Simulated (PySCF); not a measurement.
# C7H10O: a tour of settings, part 2 of 2

PySCF 2.14.0. Atoms count from 0. The steps go on from the part before.

## Step 5: Excited states and response: B97-D/cc-pVDZ

What the job is given:

```
{"job": {"kind": "uv", "xc": "B97-D", "basis": "cc-pVDZ", "nstates": 3, "ntriplets": 0, "tda": true}, "charge": 0, "multiplicity": 1}
C     -0.764102     1.827159    -0.120318
C     -0.898301     0.511288    -0.192197
C     -2.049551    -0.374849    -0.605204
C     -1.148552    -1.600006    -0.343288
C     -0.048523    -0.651941     0.071758
C      1.185939    -0.851883     0.521857
C      2.144679     0.259958     0.849257
O      2.612214     0.928613    -0.305736
H     -1.582391     2.480431    -0.375334
H      0.143124     2.307496     0.203719
H     -2.366134    -0.249444    -1.639539
H     -2.923426    -0.302599     0.040293
H     -1.491587    -2.265802     0.447159
H     -0.917665    -2.193567    -1.226701
H      1.552661    -1.863988     0.619541
H      1.658937     0.977852     1.529348
H      3.037038    -0.132835     1.339309
H      1.846881     1.200434    -0.825579
```

Level: TDA B97-D/cc-pVDZ, vertical, gas phase, core orbitals frozen in the response.

Standard output:

```text
coarse grid: 14888 points
cycle   1  E = -347.4948824464  dE =  9.788e-01  |g| = 8.154e-01  |ddm| = 8.914e+00
cycle   2  E = -347.1484963524  dE =  3.464e-01  |g| = 1.502e+00  |ddm| = 3.946e+00
cycle   3  E = -347.6270266536  dE = -4.785e-01  |g| = 2.635e-01  |ddm| = 2.698e+00
cycle   4  E = -347.6435753884  dE = -1.655e-02  |g| = 8.118e-02  |ddm| = 5.969e-01
cycle   5  E = -347.6438090859  dE = -2.337e-04  |g| = 7.419e-02  |ddm| = 2.396e-01
cycle   6  E = -347.6453625767  dE = -1.553e-03  |g| = 1.559e-02  |ddm| = 1.324e-01
cycle   7  E = -347.6454344110  dE = -7.183e-05  |g| = 3.092e-03  |ddm| = 3.047e-02
cycle   8  E = -347.6454354414  dE = -1.030e-06  |g| = 2.172e-03  |ddm| = 7.190e-03
final grid: 143384 points
cycle   9  E = -347.6591752081  dE = -8.010e-05  |g| = 7.357e-03  |ddm| = 1.166e-01
cycle  10  E = -347.6590846369  dE =  9.057e-05  |g| = 1.899e-02  |ddm| = 3.980e-02
cycle  11  E = -347.6591902208  dE = -1.056e-04  |g| = 1.142e-03  |ddm| = 2.934e-02
cycle  12  E = -347.6591905675  dE = -3.467e-07  |g| = 4.442e-04  |ddm| = 2.690e-03
cycle  13  E = -347.6591906049  dE = -3.740e-08  |g| = 2.577e-04  |ddm| = 1.007e-03
cycle  14  E = -347.6591906236  dE = -1.870e-08  |g| = 4.194e-05  |ddm| = 4.529e-04
cycle  15  E = -347.6591906240  dE = -4.298e-10  |g| = 1.940e-05  |ddm| = 9.291e-05
converged SCF energy = -347.6591906240

Static polarisability (au): isotropic 80.283, principal 50.413 89.244 101.191

Singlet excitations
state   eV       nm        f      main configurations
  1   3.9221    316.1   0.00300   H-1->L 0.82, H->L 0.18
  2   5.1856    239.1   0.27361   H->L 0.64, H-1->L 0.14, H-2->L 0.09
  3   5.6050    221.2   0.05726   H-2->L 0.57, H-3->L 0.26
```

Wall time 24 s (1 thread of Arm Neoverse V2, shared host); peak memory 0.57 GiB.

Key values: HOMO -5.41 eV, LUMO -1.89 eV; lowest singlet 3.92 eV.

## Step 6: Shielding tensors: HF/pcSseg-1 in dimethylsulfoxide

Settings changed since step 5:

```diff
@@ -1,2 +1,2 @@
-{"job": {"kind": "uv", "xc": "B97-D", "basis": "cc-pVDZ", "nstates": 3, "ntriplets": 0, "tda": true}, "charge": 0, "multiplicity": 1}
+{"job": {"kind": "nmr", "xc": "HF", "basis": "pcSseg-1", "solvent": "dimethylsulfoxide", "pop": false, "scf": {"level_shift": 0.2}}, "charge": 0, "multiplicity": 1}
 C     -0.764102     1.827159    -0.120318
```

Method: GIAO HF/pcSseg-1 NMR shielding, non-relativistic, IEF-PCM dimethylsulfoxide.

Standard output:

```text
final grid: 143384 points
cycle   1  E = -345.4758244635  dE =  2.137e+00  |g| = 7.074e-01  |ddm| = 3.920e+00
cycle   2  E = -345.6081164467  dE = -1.323e-01  |g| = 2.673e-01  |ddm| = 6.621e-01
cycle   3  E = -345.6251829490  dE = -1.707e-02  |g| = 8.059e-02  |ddm| = 2.775e-01
cycle   4  E = -345.6278408931  dE = -2.658e-03  |g| = 2.194e-02  |ddm| = 1.464e-01
cycle   5  E = -345.6281210419  dE = -2.801e-04  |g| = 7.308e-03  |ddm| = 5.175e-02
cycle   6  E = -345.6281652768  dE = -4.423e-05  |g| = 2.650e-03  |ddm| = 2.282e-02
cycle   7  E = -345.6281719607  dE = -6.684e-06  |g| = 1.068e-03  |ddm| = 8.516e-03
cycle   8  E = -345.6281730965  dE = -1.136e-06  |g| = 4.446e-04  |ddm| = 3.200e-03
cycle   9  E = -345.6281733499  dE = -2.533e-07  |g| = 2.196e-04  |ddm| = 1.316e-03
cycle  10  E = -345.6281734228  dE = -7.298e-08  |g| = 1.112e-04  |ddm| = 6.616e-04
cycle  11  E = -345.6281734454  dE = -2.251e-08  |g| = 5.333e-05  |ddm| = 3.708e-04
cycle  12  E = -345.6281734513  dE = -5.901e-09  |g| = 2.588e-05  |ddm| = 2.064e-04
cycle  13  E = -345.6281734525  dE = -1.201e-09  |g| = 1.164e-05  |ddm| = 9.066e-05
cycle  14  E = -345.6281734527  dE = -2.550e-10  |g| = 5.798e-06  |ddm| = 4.626e-05
level shift removed, Fock matrix diagonalised once more
converged SCF energy = -345.6281734527

GIAO shielding tensors (ppm)
atom      isotropic    diamagn.    paramagn.     s11        s22        s33       span
  0 C       77.682     255.420    -177.738    -36.257     94.615    174.689    210.945
  1 C       40.064     260.085    -220.020    -83.148     54.552    148.789    231.937
  2 C      168.370     250.801     -82.431    159.785    162.522    182.802     23.017
  3 C      169.073     248.654     -79.582    160.427    163.625    183.166     22.739
  4 C       42.943     258.760    -215.817    -76.644     60.187    145.286    221.930
  5 C       60.722     255.434    -194.711    -56.260     74.846    163.581    219.841
  6 C      138.403     241.491    -103.088    115.890    127.383    171.936     56.046
  7 O      319.055     393.996     -74.941    273.804    306.682    376.679    102.876
  8 H       26.628      29.791      -3.163     24.055     25.111     30.719      6.664
  9 H       26.515      32.569      -6.054     24.101     24.989     30.455      6.355
 10 H       29.394      30.029      -0.635     25.807     27.466     34.910      9.104
 11 H       29.391      29.966      -0.575     25.680     27.498     34.996      9.317
 12 H       29.420      30.016      -0.596     25.665     27.538     35.056      9.391
 13 H       29.398      30.103      -0.705     25.737     27.545     34.912      9.176
 14 H       25.846      32.607      -6.761     23.121     25.144     29.272      6.152
 15 H       27.657      30.713      -3.056     24.724     26.649     31.597      6.873
 16 H       28.101      29.335      -1.234     23.618     26.856     33.830     10.212
 17 H       30.103      34.240      -4.137     19.868     27.963     42.477     22.610
```

Wall time 12 s (1 thread of Arm Neoverse V2, shared host); peak memory 0.9 GiB.

In short: δ C1 154.2, C4 151.3, C5 133.5, C0 116.6, H14 6.29, H9 5.62 ppm.

## Step 7: Side by side: NMR shifts

Shifts (ppm) of some atoms, chosen among heavy atoms and hydrogens apart, with basis size and wall time:

```tsv
run	C1	C5	C6	C2	C3	H8	H17	functions	time
CAM-B3LYP/pcSseg-1	158.5	138.1	62.6	28.1	27.2	5.26	0.94	186	31 s
HF/pcSseg-1 in dimethylsulfoxide	154.2	133.5	55.9	25.9	25.2	5.50	2.03	186	12 s
```

## Step 8: Run by run: electronic excitations

Excitations and ground-state properties, with basis size and wall time:

```tsv
run	lowest singlet (eV)	brightest (eV)	f	gap (eV)	α (Å³)	μ (D)	functions	time
PBE0/def2-SVPD in chloroform	5.11	5.11	0.373	5.38	16.53	2.67	243	32 s
B97-D/cc-pVDZ	3.92	5.19	0.274	3.52	11.90	1.87	162	24 s
```

## Step 9: Outcome

This closing draws on all 2 parts.

```
                                                                   quantity                                             value
                                ¹³C shifts against TMS (CAM-B3LYP/pcSseg-1)  158.5, 153.0, 138.1, 116.1, 62.6, 28.1, 27.2 ppm
¹H shifts against TMS (CAM-B3LYP/pcSseg-1, means over atoms taken as alike)      6.20, 5.44, 5.26, 4.42, 2.66, 2.65, 0.94 ppm
                                ¹⁷O shifts against H2O (CAM-B3LYP/pcSseg-1)                                          37.2 ppm
                                            lowest singlet (PBE0/def2-SVPD)                       5.11 eV (243 nm), f = 0.373
                                                   range of the shift of C6                                  55.9 to 62.6 ppm
                                                range of the lowest singlet                                   3.92 to 5.11 eV
                                              property runs in this session   5, of which 0 failed and 1 gave unsound results
```

**Reading.** Single values in the summary come from the first run of each kind that ended normally (CAM-B3LYP/pcSseg-1; PBE0/def2-SVPD), which need not be the best level. The most deshielded hydrogen is H14 (hydrogen on an alkene CH), at 6.20 ppm: a vinylic proton, deshielded by the sp2 carbon and the C=C anisotropy. At CAM-B3LYP/pcSseg-1: Shielding is most anisotropic at C1 (span 225 ppm, paramagnetic term -232 ppm). The first singlet state (HOMO→LUMO 0.90) lies at 5.11 eV and is bright. Among the atoms with a shift in every run: Across the 2 runs the shift of C6 moves most, between 55.9 (HF/pcSseg-1 in dimethylsulfoxide) and 62.6 ppm (CAM-B3LYP/pcSseg-1). The lowest singlet runs from 3.92 eV (B97-D/cc-pVDZ) to 5.11 eV (PBE0/def2-SVPD in chloroform), while the orbital gap spans 3.52 to 5.38 eV. The lowest state need not be the same one in every run. The runs solved for a few states only, so the brightest column depends on that window.
